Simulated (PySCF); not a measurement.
# C₆H₁₂BN: runs on many settings

Which settings matter for C₆H₁₂BN (`C=C(C)BNC1CC1`)?

The runs use PySCF 2.14.0, with density-fitted response routines of our own; the level of theory stands in each step. All values are computed, except where a source is named. Atoms count from 0, in the outputs and in this text.

## 1. The molecule as given

20 atoms, charge 0, multiplicity 1; geometry from: GFN2-xTB.

Bonds of the start (Å): C0–C1 1.33, C1–C2 1.51, C1–B3 1.57, B3–N4 1.38, N4–C5 1.42, C5–C6 1.50, C6–C7 1.50, C7–C5 1.50, C0–H8 1.08, C0–H9 1.08, C2–H10 1.09, C2–H11 1.09, C2–H12 1.09, B3–H13 1.18, N4–H14 1.01, C5–H15 1.08, C6–H16 1.08, C6–H17 1.08, C7–H18 1.08, C7–H19 1.08.

## 2. Nuclear shieldings: PBE0/pcSseg-1

Job settings and geometry (Å):

```
{"job": {"kind": "nmr", "xc": "PBE0", "basis": "pcSseg-1"}, "charge": 0, "multiplicity": 1}
C     -1.680625     1.324345    -0.001133
C     -1.740434    -0.003009     0.028012
C     -2.861512    -0.687101     0.763383
B     -0.718199    -0.919255    -0.740833
N      0.648946    -0.791301    -0.573478
C      1.347912     0.087836     0.302482
C      2.472700     0.937656    -0.221719
C      2.762034    -0.217063     0.695554
H     -0.899176     1.845052    -0.530712
H     -2.418585     1.950324     0.481164
H     -3.566706     0.031934     1.177374
H     -2.460222    -1.290125     1.578220
H     -3.393435    -1.358916     0.091525
H     -1.101072    -1.739686    -1.489837
H      1.282385    -1.359039    -1.119579
H      0.692569     0.524470     1.044292
H      2.580701     1.940858     0.159682
H      2.740679     0.835143    -1.262603
H      3.075305    -0.009579     1.706858
H      3.231587    -1.091865     0.269525
```

Level: GIAO PBE0/pcSseg-1 NMR shielding, non-relativistic, gas phase.

Command:

```sh
$ OMP_NUM_THREADS=1 python probes_run.py task.json out
```

The driver reads the jobs from task.json and runs them one after another.

Standard output:

```text
coarse grid: 16104 points
cycle   1  E = -314.9144726859  dE =  1.012e+00  |g| = 4.597e-01  |ddm| = 3.847e+00
cycle   2  E = -314.9173426148  dE = -2.870e-03  |g| = 4.664e-01  |ddm| = 8.763e-01
cycle   3  E = -314.9737543647  dE = -5.641e-02  |g| = 5.729e-02  |ddm| = 4.769e-01
cycle   4  E = -314.9742586989  dE = -5.043e-04  |g| = 3.431e-02  |ddm| = 6.545e-02
cycle   5  E = -314.9745289030  dE = -2.702e-04  |g| = 9.017e-03  |ddm| = 3.103e-02
cycle   6  E = -314.9745501745  dE = -2.127e-05  |g| = 2.049e-03  |ddm| = 9.916e-03
cycle   7  E = -314.9745511444  dE = -9.699e-07  |g| = 7.084e-04  |ddm| = 2.133e-03
final grid: 153912 points
cycle   8  E = -315.0204707890  dE = -5.618e-05  |g| = 9.205e-03  |ddm| = 3.822e-02
cycle   9  E = -315.0204660757  dE =  4.713e-06  |g| = 1.031e-02  |ddm| = 1.777e-02
cycle  10  E = -315.0204931946  dE = -2.712e-05  |g| = 1.028e-03  |ddm| = 9.442e-03
cycle  11  E = -315.0204934291  dE = -2.345e-07  |g| = 3.343e-04  |ddm| = 1.002e-03
cycle  12  E = -315.0204934538  dE = -2.471e-08  |g| = 1.011e-04  |ddm| = 3.264e-04
cycle  13  E = -315.0204934564  dE = -2.621e-09  |g| = 2.713e-05  |ddm| = 1.222e-04
cycle  14  E = -315.0204934566  dE = -1.610e-10  |g| = 1.199e-05  |ddm| = 3.082e-05
converged SCF energy = -315.0204934566

GIAO shielding tensors (ppm)
atom      isotropic    diamagn.    paramagn.     s11        s22        s33       span
  0 C       59.811     256.969    -197.158    -46.696     77.338    148.791    195.487
  1 C       28.376     261.828    -233.453    -92.886      4.916    173.098    265.985
  2 C      159.132     246.291     -87.159    144.152    148.136    185.107     40.955
  3 B       64.304     198.021    -133.717     28.417     50.780    113.716     85.299
  4 N      118.486     320.828    -202.342     26.693    153.902    174.862    148.168
  5 C      155.830     240.271     -84.441    116.398    142.291    208.801     92.404
  6 C      176.440     254.828     -78.388    143.977    174.496    210.846     66.869
  7 C      176.723     256.911     -80.187    145.698    174.622    209.851     64.153
  8 H       26.323      35.253      -8.930     22.462     26.445     30.061      7.600
  9 H       25.909      32.203      -6.294     22.956     25.896     28.877      5.922
 10 H       29.857      29.034       0.823     26.581     28.674     34.316      7.735
 11 H       29.810      29.811      -0.001     25.959     28.697     34.775      8.815
 12 H       29.507      28.053       1.454     25.893     27.738     34.890      8.997
 13 H       26.815      32.108      -5.292     25.738     26.412     28.295      2.557
 14 H       27.948      33.775      -5.827     21.623     29.811     32.410     10.787
 15 H       28.398      33.022      -4.624     21.654     28.426     35.113     13.459
 16 H       31.101      31.479      -0.379     25.771     26.970     40.562     14.791
 17 H       31.456      32.020      -0.564     26.414     28.786     39.168     12.754
 18 H       30.981      31.048      -0.066     25.220     26.994     40.730     15.509
 19 H       31.416      31.923      -0.507     26.250     28.738     39.258     13.008
```

Wall time 51 s (1 thread of Arm Neoverse N1, shared host); peak memory 0.94 GiB.

The references, computed at this level on geometries of the same kind, shield at (ppm): ¹H TMS 31.72, ¹³C TMS 186.9, ¹⁵N NH3 267.7, ¹¹B BF3·OEt2 100.1. Their shielding less the atom's gives the shift. The references are single molecules in the gas phase, so shifts against H2O, NH3, PH3, H3PO4 or CFCl3 are not on the usual liquid scales and can be off by tens of ppm. Atoms listed in one row are averaged.

| atoms | environment | σ (ppm) | δ (ppm) | δ scaled to CDCl3 |
| --- | --- | --- | --- | --- |
| C1 | fully substituted alkene carbon | 28.4 | 158.5 | 152.8 |
| C0 | terminal =CH2 carbon | 59.8 | 127.1 | 122.1 |
| C5 | three-membered-ring carbon | 155.8 | 31.1 | 28.4 |
| C2 | allylic methyl carbon | 159.1 | 27.8 | 25.2 |
| C6, C7 | three-membered-ring carbon | 176.6 | 10.3 | 8.2 |
| H9 | hydrogen on a terminal =CH2 carbon | 25.91 | 5.81 | 5.58 |
| H8 | hydrogen on a terminal =CH2 carbon | 26.32 | 5.39 | 5.19 |
| H13 | hydrogen on a boron bonded to C, N | 26.82 | 4.90 | – |
| H14 | hydrogen on a nitrogen bonded to C, B | 27.95 | 3.77 | – |
| H15 | hydrogen on a three-membered-ring carbon | 28.40 | 3.32 | 3.23 |
| H10, H11, H12 | hydrogen on an allylic methyl carbon | 29.72 | 1.99 | 1.98 |
| H16, H18 | hydrogen on a three-membered-ring carbon | 31.04 | 0.68 | 0.74 |
| H17, H19 | hydrogen on a three-membered-ring carbon | 31.44 | 0.28 | 0.37 |
| B3 | boron bonded to C, N, H | 64.3 | 35.8 | – |
| N4 | nitrogen bonded to C, B, H | 118.5 | 149.2 | – |

The scaled column applies a straight-line fit of computed shieldings to shifts measured in CDCl3 (root-mean-square error 0.16 ppm for H, 1.9 ppm for C).

Charges from the same density, by scheme (e):

| atoms | Mulliken | IAO | Hirshfeld | ESP fit |
| --- | --- | --- | --- | --- |
| C0 | -0.13 | -0.32 | -0.11 | -0.56 |
| C1 | -0.52 | -0.09 | -0.05 | 0.25 |
| C2 | -0.19 | -0.41 | -0.12 | -0.54 |
| B3 | 0.36 | 0.08 | 0.12 | 0.21 |
| N4 | -0.42 | -0.34 | -0.15 | -0.65 |
| C5 | -0.09 | -0.02 | 0.01 | 0.24 |
| C6, C7 | -0.20 | -0.31 | -0.10 | -0.32 |

Mayer bond orders: C0–C1 1.97, C1–C2 1.06, C1–B3 0.90, B3–N4 1.36, N4–C5 0.97, C5–C6 0.95, C6–C7 0.96, C7–C5 0.96.

Ring of atoms C5, C6, C7: NICS(0) -41.0, NICS(1) -8.1, NICS(1)zz -20.7 ppm (means of both faces).

In rings of three or four atoms NICS is ruled by the nearby σ bonds, so it says little on aromaticity.

## 3. TDDFT and polarisability: PBE0/def2-SVPD

Settings changed since step 2:

```diff
@@ -1,2 +1,2 @@
-{"job": {"kind": "nmr", "xc": "PBE0", "basis": "pcSseg-1"}, "charge": 0, "multiplicity": 1}
+{"job": {"kind": "uv", "xc": "PBE0", "basis": "def2-SVPD", "nstates": 6, "ntriplets": 2}, "charge": 0, "multiplicity": 1}
 C     -1.680625     1.324345    -0.001133
```

Method: TDDFT PBE0/def2-SVPD, vertical, gas phase, core orbitals frozen in the response.

Standard output:

```text
coarse grid: 16104 points
cycle   1  E = -314.7505696306  dE =  9.358e-01  |g| = 4.422e-01  |ddm| = 7.476e+00
cycle   2  E = -314.7514610623  dE = -8.914e-04  |g| = 4.551e-01  |ddm| = 1.991e+00
cycle   3  E = -314.8069606207  dE = -5.550e-02  |g| = 5.796e-02  |ddm| = 9.707e-01
cycle   4  E = -314.8074788810  dE = -5.183e-04  |g| = 3.589e-02  |ddm| = 1.524e-01
cycle   5  E = -314.8077845999  dE = -3.057e-04  |g| = 8.508e-03  |ddm| = 6.345e-02
cycle   6  E = -314.8078041462  dE = -1.955e-05  |g| = 2.068e-03  |ddm| = 2.026e-02
cycle   7  E = -314.8078051521  dE = -1.006e-06  |g| = 7.051e-04  |ddm| = 4.964e-03
final grid: 153912 points
cycle   8  E = -314.8529720680  dE = -6.152e-05  |g| = 8.811e-03  |ddm| = 2.198e-01
cycle   9  E = -314.8529672923  dE =  4.776e-06  |g| = 9.918e-03  |ddm| = 3.807e-02
cycle  10  E = -314.8529932766  dE = -2.598e-05  |g| = 9.998e-04  |ddm| = 1.743e-02
cycle  11  E = -314.8529935032  dE = -2.266e-07  |g| = 3.262e-04  |ddm| = 2.217e-03
cycle  12  E = -314.8529935275  dE = -2.437e-08  |g| = 1.026e-04  |ddm| = 7.667e-04
cycle  13  E = -314.8529935303  dE = -2.780e-09  |g| = 2.979e-05  |ddm| = 2.745e-04
cycle  14  E = -314.8529935305  dE = -2.040e-10  |g| = 1.197e-05  |ddm| = 7.693e-05
converged SCF energy = -314.8529935305

Static polarisability (au): isotropic 93.641, principal 76.042 93.264 111.618

Singlet excitations
state   eV       nm        f      main configurations
  1   5.7750    214.7   0.12334   H->L 0.94
  2   6.2187    199.4   0.05642   H-1->L 0.62, H->L+1 0.23
  3   6.4173    193.2   0.03238   H->L+1 0.69, H-1->L 0.20
  4   6.5921    188.1   0.00192   H-2->L 0.91
  5   6.8142    181.9   0.04531   H->L+2 0.53, H-1->L+1 0.21, H->L+3 0.15
  6   6.9371    178.7   0.09293   H-1->L+1 0.37, H->L+2 0.31, H->L+3 0.17

Triplet excitations (Tamm-Dancoff, eV): 4.0688 5.0347
```

It took 89 s on 1 thread of Arm Neoverse N1, shared host; peak memory 1 GiB.

Frontier orbitals and where they lie:

| orbital | eV | atoms |
| --- | --- | --- |
| HOMO−3 | -8.73 | C7 32 %, C6 26 %, C5 13 % |
| HOMO−2 | -8.44 | C1 24 %, B3 23 %, C0 10 % |
| HOMO−1 | -7.38 | C0 18 %, C1 18 %, N4 15 % |
| HOMO | -6.87 | N4 21 %, C0 19 %, C1 16 % |
| LUMO | -0.20 | C0 22 %, B3 22 %, C1 20 % |
| LUMO+1 | 0.60 | B3 35 %, H14 13 %, C7 7 % |
| LUMO+2 | 0.99 | C2 14 %, H15 10 %, B3 9 % |

With each of the 6 states as a Gaussian band of 0.4 eV half-width at 1/e, the curve within the window shown has maxima at 210 nm (ε 6,000), 181 nm (ε 6,100) L/(mol cm). Beyond the last state computed it falls off for lack of states. The curve at chosen wavelengths:

| nm | ε (L/mol/cm) |
| --- | --- |
| 171 | 2773 |
| 174 | 4250 |
| 176 | 5106 |
| 179 | 5907 |
| 182 | 6046 |
| 185 | 5730 |
| 187 | 5436 |
| 190 | 5076 |
| 193 | 4918 |
| 195 | 4927 |
| 198 | 5071 |
| 201 | 5321 |
| 204 | 5617 |
| 206 | 5802 |
| 209 | 5986 |
| 212 | 5968 |
| 215 | 5682 |
| 217 | 5341 |
| 220 | 4644 |
| 223 | 3813 |
| 225 | 3241 |
| 228 | 2427 |
| 231 | 1725 |
| 234 | 1168 |
| 236 | 878 |
| 239 | 552 |

Ground-state properties from the same run:

| property | computed |
| --- | --- |
| dipole moment (D) | 1.66 |
| polarisability (Å³) | 13.88 |
| HOMO–LUMO gap (eV) | 6.67 |
| −ε(HOMO) (eV) | 6.87 |

[end of part 1 of 3]
